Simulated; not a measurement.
**Relaxation of CuPd2Se2**

Aim: in CuPd2Se2, a structure type of another compound, with these elements put in, relax cell and atoms, then read levels, charges and fields where it ends.

Program: an electronic-structure code. Level of theory: DFT, r2SCAN, with U = 6.25 eV and J = 0.53 eV on Cu d, no spin polarisation, plane waves, PAW. These are calculated values, not measurements.

### 1 Geometry

Symmetry: I4/mmm, No. 139, tetragonal system. The conventional cell has a = 3.765 Å, b = 3.765 Å, c = 13.059 Å, α = 90.00°, β = 90.00°, γ = 90.00°. Pd (site symmetry -4m2) is surrounded by 4 Se at 2.37 Å and 4 Pd at 2.66 Å. Se (site symmetry 4mm) is surrounded by 4 Pd at 2.37 Å and 4 Cu at 3.23 Å. Around Cu (site symmetry 4/mmm) lie 8 Se at 3.23 Å.

As a file:

```
Pd Se Cu
1.0
     0.00000    3.76475    0.00000
     3.76475    0.00000    0.00000
     1.88238    1.88238   -6.52940
Pd Se Cu
2 2 1
Direct
  0.75000 0.25000 0.50000
  0.25000 0.75000 0.50000
  0.36000 0.36000 0.28000
  0.64000 0.64000 0.72000
  0.00000 0.00000 0.00000
```

The first density is read from a saved solution for the starting cell.

### 2 Relaxing

input.yaml

```yaml
crystal:
  lattice:
    - [0.0, 3.764751, 0.0]
    - [3.764751, 0.0, 0.0]
    - [1.882376, 1.882376, -6.529399]
  atoms:
    - { symbol: Pd, position: [0.75, 0.25, 0.5] }
    - { symbol: Pd, position: [0.25, 0.75, 0.5] }
    - { symbol: Se, position: [0.36, 0.36, 0.28] }
    - { symbol: Se, position: [0.64, 0.64, 0.72] }
    - { symbol: Cu, position: [0.0, 0.0, 0.0] }
  symmetry: { tolerance: 0.0003 }
kpoints:
  mp_grid: { grid: [7, 7, 7], shift: [0, 0, 0] }
magnetization:
  spin_polarized: false
scf:
  occupations: { method: fermi_dirac }
  lower_state_search: "off"
hamiltonian:
  pseudopotentials: { kind: paw }
  xc: r2scan
  hubbard:
    projectors: all-electron-ortho-atomic
    sites: [{ species: Cu, l: d, u: 6.25, j: 0.53 }]
basis:
  ecutwfc: 500
  fft_grid_basis: typed
relax:
  max_steps: 60
  cell: { p_target: 0.0 }
  f_tol: 0.03
output:
  forces: true
  stress: true
  eigenvalues: true
  bader: true
  populations: true
  elf: true
  write_potential: true
  volumetric_format: npy
  dos:
    e_range: [-12, 8]
    de: 0.05
    projected: { site_lists: { Cu: [Cu], Pd: [Pd], Se: [Se] } }
  write_density: true
checkpoint:
  read: saved_state
```

Run with:

```
$ dft run input.yaml --threads 2 --pin off --max-ram 3584MiB --backend cpu --events-out ev --progress --plain --runs-dir out
```

What it wrote, cut to the lines that bear on the results:

```text
Warning: RAYON_NUM_THREADS=2 ignored (pool sized by the plan → 2); use --threads N
Pd: projections on atomic orbitals take those of the free atom [Ar 3d10] 4s2 4p6 4d10, of charge +0.00 (hamiltonian.pseudopotentials.projection_atoms); the dataset's partial waves leave at most 1.0e-5 of an orbital's norm unspanned inside its sphere
Se: projections on atomic orbitals take those of the free atom [Ar] 3d10 4s2 4p4, of charge +0.00 (hamiltonian.pseudopotentials.projection_atoms); the dataset's partial waves leave at most 2.3e-6 of an orbital's norm unspanned inside its sphere
Cu: projections on atomic orbitals take those of the free atom [Ne] 3s2 3p6 3d10 4s1, of charge +0.00 (hamiltonian.pseudopotentials.projection_atoms); the dataset's partial waves leave at most 2.0e-6 of an orbital's norm unspanned inside its sphere
[...]
Pseudopotentials: kind: paw
Pseudopotential: Pd, paw, valence charge 18, recommended cutoff 500 eV (meta_gga), Pd.paw
Pseudopotential: Se, paw, valence charge 16, recommended cutoff 500 eV (meta_gga), Se.paw
Pseudopotential: Cu, paw, valence charge 19, recommended cutoff 500 eV (meta_gga), Cu.paw
Functional definition: r2SCAN
[...]
Crystal: 5 atoms, lattice volume = 92.543 Å³
Basis set: ecut = 500 eV, 2347 PW (Γ), exchange–correlation on 120×120×216 points (64 copies of the dense FFT grid, shifted against one another)
Bands: 53, of which v1, the nominal top of the filled ones, is band 44 counted from 1 (43 counted from 0)
Symmetry: 16 space group operations
Space group: I4/mmm (ITA 139), of the structure as read, at distance tolerance 1.4e-3 Å
k-points: 40 of 343
[...]
SCF iter   1: F=-31556.311592 eV  HF=-31556.294384 eV  |F-HF|=1.72e-2  |Δ(HF+E_count)|=         —  Δρ=3.94e-3  dr2=9.69e-3  dr2_τ=5.74e-3  ethr=1.09e-5  ⟨swp⟩=2.0  Hψ=11757  notcnv=0
[...]
relax step   1: F+E_penalty+E_count = -31556.31920760 eV  Δ(F+E_penalty+E_count) = +0.000e0 eV  max|allowed force component| = 4.265e0 eV/Å  Δτ_max = 0.0000 Å  P = +20.480 GPa  Ω = 92.543 Å³  (7 SCF iters, dr2 threshold 1.00e-7 eV, accepted)
[...]
relax step   3: F+E_penalty+E_count = -31557.78175343 eV  Δ(F+E_penalty+E_count) = -1.363e-1 eV  max|allowed force component| = 3.433e-1 eV/Å  Δτ_max = 0.1226 Å  P = +1.067 GPa  Ω = 93.839 Å³  energy of the carried Pulay correction = -9.486e-4 eV  (9 SCF iters, dr2 threshold 5.00e-7 eV, accepted)
[...]
relax step   4: F+E_penalty+E_count = -31557.79359661 eV  Δ(F+E_penalty+E_count) = -1.184e-2 eV  max|allowed force component| = 8.913e-2 eV/Å  Δτ_max = 0.0373 Å  P = +0.597 GPa  Ω = 93.271 Å³  energy of the carried Pulay correction = -5.344e-4 eV  (8 SCF iters, dr2 threshold 5.00e-7 eV, accepted)
[...]
SCF iter   5: F=-31557.796685 eV  HF=-31557.796691 eV  |F-HF|=5.85e-6  |Δ(HF+E_count)|=   6.17e-6  Δρ=7.33e-5  dr2=8.52e-6  dr2_τ=2.20e-7  ethr=3.61e-8  ⟨swp⟩=2.0  Hψ=3649  notcnv=0
```

### 3 The log goes on

Output, continued:

```text
SCF iter   6: F=-31557.796689 eV  HF=-31557.796690 eV  |F-HF|=1.58e-6  |Δ(HF+E_count)|=   8.37e-7  Δρ=3.93e-5  dr2=2.70e-6  dr2_τ=7.92e-8  ethr=9.79e-9  ⟨swp⟩=2.0  Hψ=2517  notcnv=0
SCF iter   7: F=-31557.796690 eV  HF=-31557.796690 eV  |F-HF|=9.46e-8  |Δ(HF+E_count)|=   2.52e-7  Δρ=1.33e-5  dr2=2.80e-7  dr2_τ=3.41e-9  ethr=5.75e-10  ⟨swp⟩=8.6  Hψ=16645  notcnv=0
SCF 5 converged in 7 iterations: F = -31557.796690 eV  dr2 = 2.80e-7
relax step   5: F+E_penalty+E_count = -31557.79669013 eV  Δ(F+E_penalty+E_count) = -3.094e-3 eV  max|allowed force component| = 7.079e-3 eV/Å  Δτ_max = 0.0074 Å  P = -0.060 GPa  Ω = 93.669 Å³  energy of the carried Pulay correction = -8.248e-4 eV  (7 SCF iters, dr2 threshold 5.00e-7 eV, accepted)
Crystal: 5 atoms, lattice volume = 93.609 Å³
Basis set: ecut = 500 eV, 2367 PW (Γ), exchange–correlation on 120×120×216 points (64 copies of the dense FFT grid, shifted against one another)
iter 1 solved again at ethr=2.75e-7 eV; its pass at ethr=3.10e-3 eV (dr2=2.39e-4 eV) is discarded
SCF iter   1: F=-31557.797269 eV  HF=-31557.794457 eV  |F-HF|=2.81e-3  |Δ(HF+E_count)|=         —  Δρ=6.85e-4  dr2=2.50e-4  dr2_τ=2.83e-3  ethr=2.75e-7  ⟨swp⟩=3.0  Hψ=10773  notcnv=0
preconditioner: auto → Kerker (q_TF=auto, 2.695 Å⁻¹)  [metal: Δε(μ)=0.037 eV  Ē_g=9.709 eV  σ=0.100 eV  W_gap=0.09  n_scr=32 (ndim 8)  ℏωp=25.2 eV  f_vac=0.004  D(μ)=3.12/eV (n_scr^D=24)]
SCF iter   2: F=-31557.797568 eV  HF=-31557.797583 eV  |F-HF|=1.50e-5  |Δ(HF+E_count)|=   3.13e-3  Δρ=3.83e-4  dr2=7.27e-5  dr2_τ=3.51e-6  ethr=2.75e-7  ⟨swp⟩=2.0  Hψ=4057  notcnv=0
SCF iter   3: F=-31557.797576 eV  HF=-31557.797584 eV  |F-HF|=8.51e-6  |Δ(HF+E_count)|=   9.50e-7  Δρ=1.71e-4  dr2=2.12e-5  dr2_τ=9.57e-7  ethr=8.36e-8  ⟨swp⟩=2.3  Hψ=2949  notcnv=0
SCF iter   4: F=-31557.797578 eV  HF=-31557.797587 eV  |F-HF|=8.28e-6  |Δ(HF+E_count)|=   2.36e-6  Δρ=1.07e-4  dr2=6.79e-6  dr2_τ=1.91e-7  ethr=2.44e-8  ⟨swp⟩=2.0  Hψ=3855  notcnv=0
SCF iter   5: F=-31557.797584 eV  HF=-31557.797585 eV  |F-HF|=8.71e-7  |Δ(HF+E_count)|=   1.97e-6  Δρ=3.62e-5  dr2=1.70e-6  dr2_τ=4.00e-8  ethr=7.80e-9  ⟨swp⟩=2.2  Hψ=3706  notcnv=0
SCF iter   6: F=-31557.797584 eV  HF=-31557.797585 eV  |F-HF|=2.02e-7  |Δ(HF+E_count)|=   5.20e-9  Δρ=2.36e-5  dr2=5.41e-7  dr2_τ=3.04e-8  ethr=1.96e-9  ⟨swp⟩=2.0  Hψ=2536  notcnv=0
SCF iter   7: F=-31557.797584 eV  HF=-31557.797584 eV  |F-HF|=3.26e-8  |Δ(HF+E_count)|=   4.96e-8  Δρ=6.57e-6  dr2=8.15e-8  dr2_τ=1.56e-9  ethr=1.22e-10  ⟨swp⟩=7.1  Hψ=15680  notcnv=0
SCF 6 converged in 7 iterations: F = -31557.797584 eV  dr2 = 8.15e-8
relax step   6: F+E_penalty+E_count = -31557.79758445 eV  Δ(F+E_penalty+E_count) = -8.943e-4 eV  max|allowed force component| = 1.435e-2 eV/Å  Δτ_max = 0.0046 Å  P = -0.153 GPa  Ω = 93.609 Å³  energy of the carried Pulay correction = -7.811e-4 eV  (7 SCF iters, dr2 threshold 1.06e-7 eV, accepted)
Crystal: 5 atoms, lattice volume = 93.443 Å³
iter 1 solved again at ethr=2.00e-7 eV; its pass at ethr=3.10e-3 eV (dr2=1.74e-4 eV) is discarded
SCF iter   1: F=-31557.797708 eV  HF=-31557.797097 eV  |F-HF|=6.11e-4  |Δ(HF+E_count)|=         —  Δρ=4.40e-4  dr2=1.90e-4  dr2_τ=6.43e-4  ethr=2.00e-7  ⟨swp⟩=3.0  Hψ=9908  notcnv=0
preconditioner: auto → Kerker (q_TF=auto, 2.696 Å⁻¹)  [metal: Δε(μ)=0.046 eV  Ē_g=9.720 eV  σ=0.100 eV  W_gap=0.11  n_scr=32 (ndim 8)  ℏωp=25.2 eV  f_vac=0.004  D(μ)=3.14/eV (n_scr^D=24)]
SCF iter   2: F=-31557.797884 eV  HF=-31557.797887 eV  |F-HF|=3.67e-6  |Δ(HF+E_count)|=   7.91e-4  Δρ=1.85e-4  dr2=1.64e-5  dr2_τ=5.02e-6  ethr=2.00e-7  ⟨swp⟩=2.0  Hψ=3951  notcnv=0
SCF iter   3: F=-31557.797886 eV  HF=-31557.797888 eV  |F-HF|=1.72e-6  |Δ(HF+E_count)|=   5.17e-7  Δρ=1.03e-4  dr2=7.14e-6  dr2_τ=3.06e-7  ethr=1.88e-8  ⟨swp⟩=2.1  Hψ=2724  notcnv=0
SCF iter   4: F=-31557.797888 eV  HF=-31557.797889 eV  |F-HF|=7.22e-7  |Δ(HF+E_count)|=   9.19e-7  Δρ=3.49e-5  dr2=1.18e-6  dr2_τ=3.21e-8  ethr=8.20e-9  ⟨swp⟩=2.2  Hψ=3155  notcnv=0
SCF iter   5: F=-31557.797888 eV  HF=-31557.797889 eV  |F-HF|=5.32e-7  |Δ(HF+E_count)|=   7.83e-8  Δρ=1.96e-5  dr2=5.25e-7  dr2_τ=9.82e-9  ethr=1.36e-9  ⟨swp⟩=2.0  Hψ=3726  notcnv=0
SCF iter   6: F=-31557.797888 eV  HF=-31557.797889 eV  |F-HF|=8.93e-8  |Δ(HF+E_count)|=   8.83e-8  Δρ=1.27e-5  dr2=1.82e-7  dr2_τ=4.01e-9  ethr=6.03e-10  ⟨swp⟩=2.0  Hψ=3538  notcnv=0
SCF iter   7: F=-31557.797889 eV  HF=-31557.797889 eV  |F-HF|=2.80e-8  |Δ(HF+E_count)|=   1.53e-8  Δρ=4.70e-6  dr2=3.70e-8  dr2_τ=6.24e-10  ethr=1.13e-10  ⟨swp⟩=8.1  Hψ=13875  notcnv=0
SCF 7 converged in 7 iterations: F = -31557.797889 eV  dr2 = 3.70e-8
relax step   7: F+E_penalty+E_count = -31557.79788854 eV  Δ(F+E_penalty+E_count) = -3.041e-4 eV  max|allowed force component| = 7.659e-4 eV/Å  Δτ_max = 0.0004 Å  P = -0.006 GPa  Ω = 93.443 Å³  energy of the carried Pulay correction = -6.600e-4 eV  (7 SCF iters, dr2 threshold 9.87e-8 eV, accepted)
Basis set: ecut = 500 eV, 2367 PW (Γ), exchange–correlation on 120×120×200 points (64 copies of the dense FFT grid, shifted against one another)
Initial wavefunctions: pseudopotential atomic-orbital guess (no wavefunctions were taken with the density)
iter 1 solved again at ethr=3.59e-8 eV; its pass at ethr=3.10e-3 eV (dr2=3.12e-5 eV) is discarded
SCF iter   1: F=-31557.800009 eV  HF=-31557.799617 eV  |F-HF|=3.92e-4  |Δ(HF+E_count)|=         —  Δρ=3.37e-4  dr2=8.86e-6  dr2_τ=5.75e-5  ethr=3.59e-8  ⟨swp⟩=3.4  Hψ=13716  notcnv=0
preconditioner: auto → Kerker (q_TF=auto, 2.696 Å⁻¹)  [metal: Δε(μ)=0.044 eV  Ē_g=9.720 eV  σ=0.100 eV  W_gap=0.11  n_scr=32 (ndim 8)  ℏωp=25.2 eV  f_vac=0.005  D(μ)=3.14/eV (n_scr^D=24)]
SCF iter   2: F=-31557.800017 eV  HF=-31557.799911 eV  |F-HF|=1.05e-4  |Δ(HF+E_count)|=   2.94e-4  Δρ=1.74e-4  dr2=3.11e-6  dr2_τ=7.37e-6  ethr=1.02e-8  ⟨swp⟩=2.0  Hψ=3719  notcnv=0
SCF iter   3: F=-31557.800007 eV  HF=-31557.800007 eV  |F-HF|=4.86e-7  |Δ(HF+E_count)|=   9.61e-5  Δρ=4.83e-5  dr2=8.12e-7  dr2_τ=1.42e-7  ethr=3.57e-9  ⟨swp⟩=2.0  Hψ=3877  notcnv=0
SCF iter   4: F=-31557.800008 eV  HF=-31557.800008 eV  |F-HF|=2.04e-8  |Δ(HF+E_count)|=   7.26e-7  Δρ=1.17e-5  dr2=9.51e-8  dr2_τ=1.30e-8  ethr=9.33e-10  ⟨swp⟩=2.0  Hψ=3820  notcnv=0
SCF iter   5: F=-31557.800008 eV  HF=-31557.800008 eV  |F-HF|=2.58e-8  |Δ(HF+E_count)|=   5.95e-8  Δρ=5.42e-6  dr2=1.48e-8  dr2_τ=4.23e-9  ethr=1.09e-10  ⟨swp⟩=2.0  Hψ=2672  notcnv=0
SCF iter   6: F=-31557.800008 eV  HF=-31557.800008 eV  |F-HF|=2.18e-9  |Δ(HF+E_count)|=   2.85e-8  Δρ=2.32e-6  dr2=5.05e-9  dr2_τ=5.20e-10  ethr=1.70e-11  ⟨swp⟩=2.0  Hψ=3860  notcnv=0
SCF iter   7: F=-31557.800008 eV  HF=-31557.800008 eV  |F-HF|=5.49e-10  |Δ(HF+E_count)|=   4.65e-9  Δρ=5.39e-7  dr2=8.25e-10  dr2_τ=3.78e-11  ethr=5.80e-12  ⟨swp⟩=2.0  Hψ=3344  notcnv=0
SCF iter   8: F=-31557.800008 eV  HF=-31557.800008 eV  |F-HF|=3.09e-10  |Δ(HF+E_count)|=  4.00e-11  Δρ=4.71e-7  dr2=5.15e-10  dr2_τ=1.06e-11  ethr=1.00e-12  ⟨swp⟩=2.0  Hψ=3360  notcnv=0
SCF iter   9: F=-31557.800008 eV  HF=-31557.800008 eV  |F-HF|=1.46e-11  |Δ(HF+E_count)|=  2.18e-11  Δρ=2.01e-7  dr2=4.56e-11  dr2_τ=5.97e-12  ethr=1.00e-12  ⟨swp⟩=4.2  Hψ=9545  notcnv=0
SCF 8 converged in 9 iterations: F = -31557.800008 eV  dr2 = 4.56e-11
relax step   8: F+E_penalty+E_count = -31557.80000821 eV  Δ(F+E_penalty+E_count) = -2.120e-3 eV  max|allowed force component| = 1.163e-3 eV/Å  Δτ_max = 0.0000 Å  P = +0.007 GPa  Ω = 93.443 Å³  stress off target by 2.17e-2 GPa  SCF on the basis re-selected at this cell (its energy is not comparable with the rows above)  (9 SCF iters)
basis re-selected at this cell: Δ(F+E_penalty+E_count) = -2.120e-3 eV, ΔP = +0.012 GPa vs the last step (what re-selecting the basis moved, of the pressure what is left beyond the Pulay correction that the steps carried, after the strain that the cell walked since its last selection, with what the two solves' SCF thresholds leave and, on support functions, any second-order correction that the steps lacked; it is no measure of the basis error at this ecutwfc). The dense FFT grid was sized anew with the basis: this SCF ran on 30×30×50 points, the steps before it on 30×30×54, so part of this shift can come from that change (see relax.cell in the input reference). This SCF's stress stands 2.17e-2 GPa from its target on what of the cell is left free (relax.cell.stress_tol is 5.00e-2 GPa) and its largest allowed force component is 1.16e-3 eV/Å (relax.f_tol is 3.00e-2 eV/Å): within both
SCF converged after 9 iterations
Free energy (F): -31557.800008 eV
Harris-Foulkes:  -31557.800008 eV  (|F-HF|=1.46e-11)
Internal energy: -31557.699114 eV  (E = F + TS)
E sigma→0 (E₀):  -31557.749561 eV
Entropy (-TS):   -0.100895 eV (-20.179 meV/atom)
Fermi energy:    12.924813 eV
--- Per-component energies (eV) ---
  E_band       = -1683.058633
  E_kinetic    = 1568.473410
  E_local      = -13755.969915  (includes V_loc(G=0)·N_el)
  E_nonlocal   = -327.563884
  E_hartree    = 6211.835331
  E_xc         = -594.974764
  E_vxc        = -792.362580  (∫ρ·V_xc dr)
  E_hubbard    = 0.110014  (on-site DFT+U / exact-exchange correction)
  E_vhub       = -28.269449  (the Hubbard potential's part of the band-sum identity)
  E_paw        = -13100.206719  (= ΣΔE_a)
  E_vpaw       = -823.886775  (= ΣTr[D̂ρ^β])
  E_aug_tail   = -0.000064  (compensation charges beyond the density's cutoff)
  E_vtau       = 52.850040  (kinetic-family band-sum trace: ∫τ·v_τ [+ j·A + Jᵃ·Aᵃ] dr)
  E_ewald      = -11554.667699
  E_core_change = -4.734822  (= ΣΔE_core)
  E_smearing   = -0.100895  (= −TS)
  E_closure    = -0.000000  (closes the sum)
  Σ components = -31557.800008   (vs F -31557.800008, Δ=0.00e0)
--- DFT+U+J on-site energies (Liechtenstein; fll double counting; per corrected site; eV) ---
  site 4 (l=d): U=6.2500  J=0.5300  Tr N=9.9614  E_int=268.562119  E_dc=268.452105  E_U=0.110014
--- Forces (eV/Å), atoms counted from 1 ---
  atom   1  Pd     0.00000000     0.00000000     0.00000000
  atom   2  Pd    -0.00000000    -0.00000000    -0.00000000
  atom   3  Se    -0.00000000    -0.00000000     0.00116307
  atom   4  Se     0.00000000     0.00000000    -0.00116307
  atom   5  Cu     0.00000000     0.00000000     0.00000000
  max |Σ_I F_I| component: 2.10e-17 eV/Å
--- Stress (GPa, compression-positive) ---
        0.020864      -0.000000       0.000000
       -0.000000       0.020864       0.000000
        0.000000       0.000000      -0.021657
  P = ⅓ Tr σ = 0.0067 GPa (0.067 kbar)
--- Band table (eV; the first three rows and the last of 40) ---
  k-point 0: bands = ["-101.7775", "-73.8829", "-73.8460", "-57.6916", "-57.6670", "-57.6670", "-38.8963", "-38.8963", "-38.8338", "-38.7909", "-38.6977", "-38.6977", "-36.6048", "-36.5865", "-36.5834", "-36.5834", "-36.5773", "-36.5773", "-36.5312", "-36.5293", "-36.5287", "-36.5282", "-2.4013", "-0.8977", "5.5829", "7.5158", "7.5158", "7.5667", "8.1744", "8.5109", "8.5175", "8.5175", "8.6892", "8.7899", "9.7610", "9.7610", "9.7833", "10.6077", "11.6056", "12.1982", "12.1982", "12.4254", "12.6634", "12.6663", "12.6663", "14.1453", "16.8874", "18.0012", "18.4377", "19.9560", "21.1616", "21.1616", "21.4943"]
  k-point 1: bands = ["-101.7775", "-73.8829", "-73.8461", "-57.6916", "-57.6670", "-57.6670", "-38.8963", "-38.8963", "-38.8339", "-38.7908", "-38.6977", "-38.6977", "-36.6048", "-36.5865", "-36.5832", "-36.5832", "-36.5775", "-36.5775", "-36.5313", "-36.5292", "-36.5287", "-36.5282", "-2.3582", "-0.9718", "5.6662", "7.5258", "7.5258", "7.5475", "8.1762", "8.5036", "8.5584", "8.5584", "8.6683", "8.7879", "9.6765", "9.6765", "9.9049", "10.6163", "11.6057", "11.9307", "11.9307", "12.4464", "12.6635", "13.0522", "13.0522", "13.8082", "16.4280", "18.5118", "18.8432", "19.9338", "20.4150", "20.4150", "22.1578"]
  k-point 2: bands = ["-101.7775", "-73.8828", "-73.8461", "-57.6916", "-57.6670", "-57.6670", "-38.8963", "-38.8963", "-38.8339", "-38.7908", "-38.6977", "-38.6977", "-36.6048", "-36.5865", "-36.5828", "-36.5828", "-36.5779", "-36.5779", "-36.5315", "-36.5290", "-36.5287", "-36.5282", "-2.2428", "-1.1544", "5.8501", "7.5292", "7.5481", "7.5481", "8.1803", "8.4874", "8.6053", "8.6824", "8.6824", "8.7831", "9.4541", "9.4541", "10.2483", "10.6351", "11.6057", "11.6663", "11.6663", "12.2696", "12.6634", "13.3288", "13.6049", "13.6049", "15.8994", "18.7009", "19.5932", "19.5932", "19.8677", "20.2005", "22.8231"]
  k-point 39: bands = ["-101.7775", "-73.8652", "-73.8634", "-57.6916", "-57.6672", "-57.6672", "-38.9186", "-38.9090", "-38.8136", "-38.8114", "-38.6895", "-38.6796", "-36.6042", "-36.5860", "-36.5846", "-36.5825", "-36.5795", "-36.5774", "-36.5301", "-36.5298", "-36.5287", "-36.5282", "-1.7459", "-0.6313", "6.6242", "6.7851", "6.9984", "7.9205", "8.0240", "8.6566", "8.7652", "8.8024", "8.9167", "9.2597", "9.3023", "9.5006", "9.5690", "10.1978", "10.5629", "10.6580", "11.0032", "11.0456", "12.2158", "12.2945", "13.0424", "13.8080", "17.0621", "17.7672", "18.7545", "19.2004", "20.2736", "22.1201", "22.3216"]
Occupation matrices written to <dir>
--- Relaxed structure (7 steps of the walk, 7 accepted, 1 SCFs on fresh bases) ---
  F+E_penalty+E_count = -31557.80000821 eV   max|allowed force component| = 1.163e-3 eV/Å   (the final SCF, on the basis selected at the relaxed cell)
  cell:  # Å, volume = 93.4430 Å³
    - [-2.872386616309388e-15, 3.9130460002796092, 1.498241262453089e-7]
    - [3.9130460002796092, -2.8723866169883278e-15, 1.4982412626304122e-7]
    - [1.956523233799404, 1.956523233799404, -6.1026269032036415]
  atoms:
    - { symbol: Pd, position: [0.75, 0.24999999999999994, 0.5000000000000001] }
    - { symbol: Pd, position: [0.24999999999999994, 0.75, 0.5000000000000001] }
    - { symbol: Se, position: [0.3872933114557686, 0.3872933114557686, 0.2254133770884632] }
    - { symbol: Se, position: [0.6127066885442316, 0.6127066885442316, 0.7745866229115373] }
    - { symbol: Cu, position: [6.243455338666411e-19, 6.243454789373368e-19, -1.2486907810490564e-18] }
--- Löwdin populations: 5 sites ---
  site symbol       q [e]
     0     Pd     17.3074
     1     Pd     17.3074
     2     Se     16.6335
     3     Se     16.6335
     4     Cu     18.5351
  spilling = 0.006704 (of n_electrons = 87.000000)
--- Bader charges: 5 sites ---
  site symbol  charge [e]  shift [e]
     0     Pd      0.0727     0.0025
     1     Pd      0.0727     0.0025
     2     Se     -0.3024     0.0025
     3     Se     -0.3024     0.0025
     4     Cu      0.4594     0.0000
  estimated error of the sums over rays = 3.7e-4 e
```

Wall time 2.5 min (2 threads of Arm Neoverse V2, shared host); peak memory 0.86 GiB.

Relaxation path:

```
step  energy from step 1 (eV/cell)  largest force component (eV/Å)  pressure (GPa)  volume (Å³)
   1                        0.0000                          4.2647           20.48        92.54
   2                       -1.3262                          0.9222            1.01        98.18
   3                       -1.4625                          0.3433            1.07        93.84
   4                       -1.4744                          0.0891            0.60        93.27
   5                       -1.4775                          0.0071           -0.06        93.67
   6                       -1.4784                          0.0143           -0.15        93.61
   7                       -1.4787                          0.0008           -0.01        93.44
   8                       -1.4808                          0.0012            0.01        93.44
```

Step 1 is the start. Step 8 repeats the geometry before on a plane-wave basis chosen anew for that cell, so the energy can jump there without any move; the table keeps such jumps.

| input's cell | before | after | change |
| --- | --- | --- | --- |
| a (Å) | 3.765 | 3.913 | +3.9 % |
| b (Å) | 3.765 | 3.913 | +3.9 % |
| c (Å) | 7.051 | 6.701 | -5.0 % |
| α (°) | 74.52 | 73.02 | -1.49° |
| β (°) | 74.52 | 73.02 | -1.49° |
| volume (Å³/atom) | 18.51 | 18.69 | +1.0 % |

The largest move, 0.33 Å, apart from the change of the cell, is shared by several atoms, Se4 among them.

### 4 States by energy

States per cell by energy window, from dos.tsv and pdos.tsv (tetrahedra; eV from the Fermi level):

```
from    to  total  Cu d  Pd d  Se p
-8.0  -7.0   0.09  0.00  0.02  0.06
-7.0  -6.0   3.15  0.13  0.74  2.08
-6.0  -5.0   4.12  0.54  1.49  1.94
-5.0  -4.0   9.92  5.84  2.58  1.37
-4.0  -3.0   8.65  3.20  4.09  1.15
-3.0  -2.0   5.69  0.14  4.74  0.57
-2.0  -1.0   3.57  0.04  2.78  0.54
-1.0   0.0   3.69  0.05  1.92  1.37
 0.0   1.0   2.93  0.02  1.05  1.59
 1.0   2.0   1.22  0.00  0.12  0.36
 2.0   3.0   0.98  0.00  0.05  0.21
 3.0   4.0   0.59  0.00  0.02  0.04
 4.0   5.0   2.04  0.00  0.05  0.10
```

### 5 Atomic charges

Gathered by element (positive charge: electrons given up): Löwdin charges also hold the electrons that the projection spills.

```
element  atoms  Bader charge (e)  Bader volume (Å³)  Löwdin charge (e)
     Pd      2             +0.07               16.9              +0.69
     Se      2             -0.30               21.4              -0.63
     Cu      1             +0.46               16.8              +0.46
```

The Löwdin projection spills 0.7 % of the electrons and depends on the orbitals chosen; where it disagrees with Bader's partition, neither is an observable.

Eigenvalues of the corrected shells' occupation matrices:

```
atom  shell  spin               eigenvalues
 Cu5      d  each  0.99 0.99 0.99 1.00 1.00
```

[end of part 1 of 2]
